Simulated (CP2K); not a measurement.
# AM1 run of CH4ClNSi (SMILES [H]/N=C(/[SiH3])Cl)

Aim: the vertical singlet–triplet gap of CH4ClNSi at AM1, from 2 runs. 

Program for the calculation: CP2K 2026.2.

2 further runs of the same task are left out: 1 that didn't finish, 1 set aside as unsound or not needed.

## (1) Starting point

The species is CH4ClNSi (8 atoms), meant as a singlet with charge 0. SMILES: `[H]/N=C(/[SiH3])Cl`. The coordinates come from a PBE0-D4/def2-TZVP relaxation.

Bond lengths: N1–C2 1.248 Å, C2–Si3 1.893 Å, C2–Cl4 1.786 Å, N1–H5 1.020 Å, Si3–H6 1.482 Å, Si3–H7 1.482 Å, Si3–H8 1.480 Å. Angles: N1–C2–Si3 124.3°, N1–C2–Cl4 123.1°, Si3–C2–Cl4 112.7°, C2–N1–H5 114.3°, C2–Si3–H6 107.8°, C2–Si3–H7 107.7°, C2–Si3–H8 108.6°, H6–Si3–H7 109.8°, H6–Si3–H8 111.4°, H7–Si3–H8 111.4°.

## (2) Energy and gradient at AM1

Input file molecule.xyz:

```xyz
8

N     -0.134000     1.454700    -0.961900
C     -0.418500     0.335400    -0.490000
Si     0.653400    -0.598300     0.760300
Cl    -1.899100    -0.560600    -0.931300
H     -0.820600     1.817500    -1.623900
H      1.022600    -1.900500     0.155700
H     -0.163500    -0.822600     1.976900
H      1.851900     0.217300     1.058400
```

Input file job.inp:

```
&GLOBAL
    PROJECT job
    RUN_TYPE ENERGY_FORCE
    PRINT_LEVEL MEDIUM
&END GLOBAL

&FORCE_EVAL
    METHOD QS
    &DFT
        &QS
            METHOD AM1
            EPS_DEFAULT 1.0E-10
            &SE
                &COULOMB
                    CUTOFF [angstrom] 50
                    RC_RANGE [angstrom] 0
                &END COULOMB
                &EXCHANGE
                    CUTOFF [angstrom] 50
                    RC_RANGE [angstrom] 0
                &END EXCHANGE
            &END SE
        &END QS
        &POISSON
            PERIODIC NONE
            POISSON_SOLVER ANALYTIC
        &END POISSON
        &SCF
            SCF_GUESS ATOMIC
            EPS_SCF 1.0E-06
            MAX_SCF 150
            ADDED_MOS 8
            &DIAGONALIZATION
                ALGORITHM STANDARD
            &END DIAGONALIZATION
            &MIXING
                METHOD DIRECT_P_MIXING
                ALPHA 0.4
            &END MIXING
        &END SCF
        &PRINT
            &MOMENTS
                PERIODIC F
                REFERENCE COM
                MAX_MOMENT 1
            &END MOMENTS
            &MO ON
                ENERGIES T
                OCCUPATION_NUMBERS T
                NDIGITS 6
                &EACH
                    QS_SCF 0
                &END EACH
                ADD_LAST NUMERIC
            &END MO
            &HIRSHFELD OFF
            &END HIRSHFELD
        &END PRINT
    &END DFT
    &SUBSYS
        &CELL
            ABC 15.8 15.7 15.6
            PERIODIC NONE
        &END CELL
        &TOPOLOGY
            COORD_FILE_NAME molecule.xyz
            COORD_FILE_FORMAT XYZ
            &CENTER_COORDINATES
            &END CENTER_COORDINATES
        &END TOPOLOGY
    &END SUBSYS
    &PRINT
        &FORCES ON
        &END FORCES
    &END PRINT
&END FORCE_EVAL
```

Command:

```
$ OMP_NUM_THREADS=1 cp2k.psmp -i job.inp -o job.out
```

Log:

```text
CP2K| version string:                                       CP2K version 2026.2
 CP2K| Input file name                                                   job.inp

 GLOBAL| Basis set file name                                           BASIS_SET
 GLOBAL| Potential file name                                           POTENTIAL
 GLOBAL| Coordinate file name                                       molecule.xyz
 GLOBAL| Method name                                                        CP2K
 GLOBAL| Project name                                                        job
 GLOBAL| Run type                                                   ENERGY_FORCE
 GLOBAL| FFT library                                                       FFTW3
 GLOBAL| Diagonalization library                                       ScaLAPACK
 GLOBAL| Global print level                                               MEDIUM
 GLOBAL| Total number of message passing processes                             1
 GLOBAL| Number of threads for this process                                    1
 GLOBAL| CPU model name                          AMD EPYC 7R43 64-Core Processor

 CELL| Volume [angstrom^3]:                                          3869.736000
 CELL| Vector a [angstrom]:      15.800     0.000     0.000   |a| =    15.800000
 CELL| Vector b [angstrom]:       0.000    15.700     0.000   |b| =    15.700000
 CELL| Vector c [angstrom]:       0.000     0.000    15.600   |c| =    15.600000
 CELL| Angle (b,c), alpha [degree]:                                    90.000000
 CELL| Angle (a,c), beta  [degree]:                                    90.000000
 CELL| Angle (a,b), gamma [degree]:                                    90.000000
 CELL| Numerically orthorhombic:                                             YES
 CELL| Periodicity                                                          NONE

 GENERATE|  Preliminary Number of Bonds generated:                             0
 GENERATE|  Achieved consistency in connectivity generation.

                                   2008 - 2015

 SEMIEMPIRICAL|                             Coulomb Integral cutoff/taper values
 SEMIEMPIRICAL| Cutoff [a.u.]                                             94.486
 SEMIEMPIRICAL| Taper  [a.u.]                                             94.486
 SEMIEMPIRICAL| Range  [a.u.]                                              0.000

 SEMIEMPIRICAL|                            Exchange Integral cutoff/taper values
 SEMIEMPIRICAL| Cutoff [a.u.]                                             94.486
 SEMIEMPIRICAL| Taper  [a.u.]                                             94.486
 SEMIEMPIRICAL| Range  [a.u.]                                              0.000

 ATOMIC KIND INFORMATION

  1. Atomic kind: N                                     Number of atoms:       1

     Orbital Basis Set                                           Nitrogen_STO-6G

       Number of orbital shell sets:                                           2
       Number of orbital shells:                                               2
       Number of primitive Cartesian functions:                               12
       Number of Cartesian basis functions:                                    4
       Number of spherical basis functions:                                    4
       Norm type:                                                              2

     AE Potential information for                                       Nitrogen
       Gaussian exponent of the core charge distribution:               3.555556
       Electronic configuration (s p d ...):                       2   3   0   0

  2. Atomic kind: C                                     Number of atoms:       1

     Orbital Basis Set                                             Carbon_STO-6G

       Number of orbital shell sets:                                           2
       Number of orbital shells:                                               2
       Number of primitive Cartesian functions:                               12
       Number of Cartesian basis functions:                                    4
       Number of spherical basis functions:                                    4
       Norm type:                                                              2

     AE Potential information for                                         Carbon
       Gaussian exponent of the core charge distribution:               3.373250
       Electronic configuration (s p d ...):                       2   2   0   0

  3. Atomic kind: Si                                    Number of atoms:       1

     Orbital Basis Set                                            Silicon_STO-6G

       Number of orbital shell sets:                                           2
       Number of orbital shells:                                               2
       Number of primitive Cartesian functions:                               12
       Number of Cartesian basis functions:                                    4
       Number of spherical basis functions:                                    4
       Norm type:                                                              2

     AE Potential information for                                        Silicon
       Gaussian exponent of the core charge distribution:               1.623245
       Electronic configuration (s p d ...):                       2   2   0   0

  4. Atomic kind: Cl                                    Number of atoms:       1

     Orbital Basis Set                                           Chlorine_STO-6G

       Number of orbital shell sets:                                           2
       Number of orbital shells:                                               2
       Number of primitive Cartesian functions:                               12
       Number of Cartesian basis functions:                                    4
       Number of spherical basis functions:                                    4
       Norm type:                                                              2

     AE Potential information for                                       Chlorine
       Gaussian exponent of the core charge distribution:               2.040608
       Electronic configuration (s p d ...):                       2   5   0   0

  5. Atomic kind: H                                     Number of atoms:       4

     Orbital Basis Set                                           Hydrogen_STO-6G

       Number of orbital shell sets:                                           1
       Number of orbital shells:                                               1
       Number of primitive Cartesian functions:                                6
       Number of Cartesian basis functions:                                    1
       Number of spherical basis functions:                                    1
       Norm type:                                                              2

     AE Potential information for                                       Hydrogen
       Gaussian exponent of the core charge distribution:              12.500000
       Electronic configuration (s p d ...):                       1   0   0   0

 MOLECULE KIND INFORMATION

 All atoms are their own molecule, skipping detailed information

 TOTAL NUMBERS AND MAXIMUM NUMBERS

  Total number of            - Atomic kinds:                                   5
                             - Atoms:                                          8
                             - Shell sets:                                    12
                             - Shells:                                        12
                             - Primitive Cartesian functions:                 72
                             - Cartesian basis functions:                     20
                             - Spherical basis functions:                     20

  Maximum angular momentum of the orbital basis functions:                     1

 MODULE QUICKSTEP: ATOMIC COORDINATES IN ANGSTROM

   Atom Kind Element         X             Y             Z       Z(eff)     Mass
      1    1 N     7      7.789600      9.346200      6.661600   5.0000  14.0067
      2    2 C     6      7.505100      8.226900      7.133500   4.0000  12.0107
      3    3 Si   14      8.577000      7.293200      8.383800   4.0000  28.0855
      4    4 Cl   17      6.024500      7.330900      6.692200   7.0000  35.4530
      5    5 H     1      7.103000      9.709000      5.999600   1.0000   1.0079
      6    5 H     1      8.946200      5.991000      7.779200   1.0000   1.0079
      7    5 H     1      7.760100      7.068900      9.600400   1.0000   1.0079
      8    5 H     1      9.775500      8.108800      8.681900   1.0000   1.0079

 SCF PARAMETERS         Density guess:                                    ATOMIC
                        --------------------------------------------------------
                        max_scf:                                             150
                        max_scf_history:                                       0
                        max_diis:                                              4
                        --------------------------------------------------------
                        eps_scf:                                        1.00E-06
                        eps_scf_history:                                0.00E+00
                        eps_diis:                                       1.00E-01
                        eps_eigval:                                     1.00E-05
                        --------------------------------------------------------
                        level_shift [a.u.]:                             0.000000
                        added MOs                                         8    0
                        --------------------------------------------------------
                        Mixing method:                           DIRECT_P_MIXING
                        --------------------------------------------------------
                        No outer SCF

 PW_GRID| Information for grid number                                          1
 PW_GRID| Cutoff [a.u.]                                                      1.0
 PW_GRID| spherical cutoff:                                                   NO
 PW_GRID|   Bounds   1             -7       7                Points:          15
 PW_GRID|   Bounds   2             -7       7                Points:          15
 PW_GRID|   Bounds   3             -7       7                Points:          15
 PW_GRID| Volume element (a.u.^3)   7.738         Volume (a.u.^3)     26114.2733
 PW_GRID| Grid span                                                    FULLSPACE

 POISSON| Solver                                                        ANALYTIC
 POISSON| Periodicity                                                       NONE

 Extrapolation method: initial_guess

 Number of electrons:                                                         24
 Number of occupied orbitals:                                                 12
 Number of molecular orbitals:                                                20

 Number of orbital functions:                                                 20
 Number of independent orbital functions:                                     20

 SCF WAVEFUNCTION OPTIMIZATION

  Step     Update method      Time    Convergence         Total energy    Change
  ------------------------------------------------------------------------------
     1 P_Mix/Diag. 0.40E+00    0.0     0.73815088       -26.3312981953 -2.63E+01
     2 P_Mix/Diag. 0.40E+00    0.0     0.44483636       -27.9015093436 -1.57E+00
     3 P_Mix/Diag. 0.40E+00    0.0     0.26733351       -29.0598572597 -1.16E+00
     4 P_Mix/Diag. 0.40E+00    0.0     0.16047798       -29.8376402642 -7.78E-01
     5 P_Mix/Diag. 0.40E+00    0.0     0.09623705       -30.3364484098 -4.99E-01
     6 DIIS/Diag.  0.10E-01    0.0     0.17089443       -30.6485622295 -3.12E-01
     7 P_Mix/Diag. 0.40E+00    0.0     0.00373690       -31.1424618296 -4.94E-01
     8 DIIS/Diag.  0.31E-03    0.0     0.00334883       -31.1424788987 -1.71E-05
     9 DIIS/Diag.  0.57E-03    0.0     0.00050720       -31.1425188913 -4.00E-05
    10 DIIS/Diag.  0.62E-03    0.0     0.00056547       -31.1425164240  2.47E-06
    11 DIIS/Diag.  0.71E-03    0.0     0.00040346       -31.1425148561  1.57E-06
    12 DIIS/Diag.  0.84E-03    0.0     0.00282120       -31.1425114443  3.41E-06
    13 DIIS/Diag.  0.24E-04    0.0     0.00005180       -31.1425239253 -1.25E-05
    14 DIIS/Diag.  0.72E-05    0.0     0.00003316       -31.1425239312 -5.97E-09
    15 DIIS/Diag.  0.29E-05    0.0     0.00001321       -31.1425239325 -1.27E-09
    16 DIIS/Diag.  0.98E-06    0.0     0.00000644       -31.1425239326 -1.26E-10
    17 DIIS/Diag.  0.19E-06    0.0     0.00000073       -31.1425239327 -3.18E-11

  *** SCF run converged in    17 steps ***

  Core-core repulsion energy [eV]:                           1321.64373777791457
  Core Hamiltonian energy [eV]:                             -1341.01448235354019
  Two-electron integral energy [eV]:                        -1656.12085683628084
  Electronic energy [eV]:                                   -2169.07491077168106

  Total energy [eV]:                                         -847.43117299376615

  Atomic reference energy [eV]:                               847.31483826584974
  Heat of formation [kcal/mol]:                                -2.68274277018010

 MO| EIGENVALUES AND OCCUPATION NUMBERS
 MO|
 MO|  Index      Eigenvalue [a.u.]        Eigenvalue [eV]             Occupation
 MO|      1              -1.385653             -37.705529               2.000000
 MO|      2              -1.317231             -35.843685               2.000000
 MO|      3              -0.849318             -23.111114               2.000000
 MO|      4              -0.668430             -18.188918               2.000000
 MO|      5              -0.604249             -16.442451               2.000000
 MO|      6              -0.534805             -14.552793               2.000000
 MO|      7              -0.526911             -14.337987               2.000000
 MO|      8              -0.468157             -12.739187               2.000000
 MO|      9              -0.454619             -12.370814               2.000000
 MO|     10              -0.426234             -11.598415               2.000000
 MO|     11              -0.424291             -11.545536               2.000000
 MO|     12              -0.406383             -11.058235               2.000000
 MO|     13               0.015134               0.411813               0.000000
 MO|     14               0.018311               0.498273               0.000000
 MO|     15               0.032110               0.873758               0.000000
 MO|     16               0.051009               1.388019               0.000000
 MO|     17               0.053596               1.458430               0.000000
 MO|     18               0.056288               1.531665               0.000000
 MO|     19               0.152286               4.143915               0.000000
 MO|     20               0.218570               5.947606               0.000000
 MO| Sum:                                                              24.000000
 MO| E(Fermi):           -0.406383 a.u.        -11.058235 eV
 MO| Band gap:            0.421517 a.u.         11.470048 eV

 POPULATION ANALYSIS

  # Atom   Element   Kind        Atomic population                    Net charge
       1      N         1                 5.183355                     -0.183355
       2      C         2                 4.232993                     -0.232993
       3      Si        3                 3.122870                      0.877130
       4      Cl        4                 7.158391                     -0.158391
       5      H         5                 0.836797                      0.163203
       6      H         5                 1.155874                     -0.155874
       7      H         5                 1.155873                     -0.155873
       8      H         5                 1.153846                     -0.153846
 # Total charge                          24.000000                     -0.000000

 SE_DIPOLE| Dipole type                                             non-periodic
 SE_DIPOLE| Moment [a.u.]          -0.24304188       0.12475204      -0.23237608
 SE_DIPOLE| Moment [Debye]         -0.61775078       0.31708802      -0.59064103
 SE_DIPOLE| Derivative [a.u.]       0.00000000       0.00000000       0.00000000

 ENERGY| Total FORCE_EVAL ( QS ) energy [hartree]            -31.142523932666549

 FORCES| Atomic forces [hartree/bohr]
 FORCES|   Atom     x               y               z               |f|
 FORCES|      1 -9.56679639E-03  2.76342270E-02 -2.24884402E-02   3.68904329E-02
 FORCES|      2 -5.29009929E-03 -4.60044355E-02  2.35973924E-02   5.19733601E-02
 FORCES|      3 -1.24356234E-02  5.67980257E-03 -1.14415557E-02   1.78273409E-02
 FORCES|      4  1.42844026E-02  3.17144220E-03  7.47560414E-03   1.64312769E-02
 FORCES|      5  1.42833079E-02  5.91048050E-03  5.85203206E-03   1.65285494E-02
 FORCES|      6 -1.03266209E-03  7.37605472E-03  3.77894411E-03   8.35182571E-03
 FORCES|      7  5.44297664E-03  1.48988839E-03 -6.17310286E-03   8.36378868E-03
 FORCES|      8 -5.68550597E-03 -5.25745990E-03 -6.00873966E-04   7.76704012E-03
 FORCES| Sum    -1.45716772E-16  1.11022302E-16 -3.81639165E-16
 FORCES| Total atomic force                                       4.23329400E-16

 MEMORY| Estimated peak process memory [MiB]                                 187

 -------------------------------------------------------------------------------
 ----                             MULTIGRID INFO                            ----
 -------------------------------------------------------------------------------
 total grid count     :          2970              cutoff [a.u.]            1.00

 -------------------------------------------------------------------------------
 -                                                                             -
 -                                T I M I N G                                  -
 -                                                                             -
 -------------------------------------------------------------------------------
 SUBROUTINE                       CALLS  ASD         SELF TIME        TOTAL TIME
                                MAXIMUM       AVERAGE  MAXIMUM  AVERAGE  MAXIMUM
 CP2K                                 1  1.0    0.004    0.004    0.044    0.044
 qs_forces                            1  2.0    0.000    0.000    0.031    0.031
 qs_energies                          1  3.0    0.000    0.000    0.029    0.029
 scf_env_do_scf                       1  4.0    0.000    0.000    0.027    0.027
 scf_env_do_scf_inner_loop           17  5.0    0.001    0.001    0.027    0.027
 qs_scf_new_mos                      17  6.0    0.000    0.000    0.021    0.021
 calculate_dm_sparse                 17  7.0    0.000    0.000    0.012    0.012
 cp_dbcsr_plus_fm_fm_t               17  8.0    0.000    0.000    0.012    0.012
 dbcsr_multiply_generic              17  9.0    0.000    0.000    0.009    0.009
 qs_init_subsys                       1  2.0    0.001    0.001    0.006    0.006
 rebuild_ks_matrix                   18  6.8    0.000    0.000    0.005    0.005
 build_se_fock_matrix                18  7.8    0.000    0.000    0.005    0.005
 make_m2s                            34 10.0    0.000    0.000    0.005    0.005
 qs_ks_update_qs_env                 17  6.0    0.000    0.000    0.005    0.005
 build_fock_matrix_coulomb           18  8.8    0.001    0.001    0.004    0.004
 -------------------------------------------------------------------------------

 -------------------------------------------------------------------------------
```

It took 1.1 s on 1 thread of AMD EPYC 7R43 (Zen 3), shared host; peak memory 0.18 GiB.

(Part 1 of 2 ends here.)
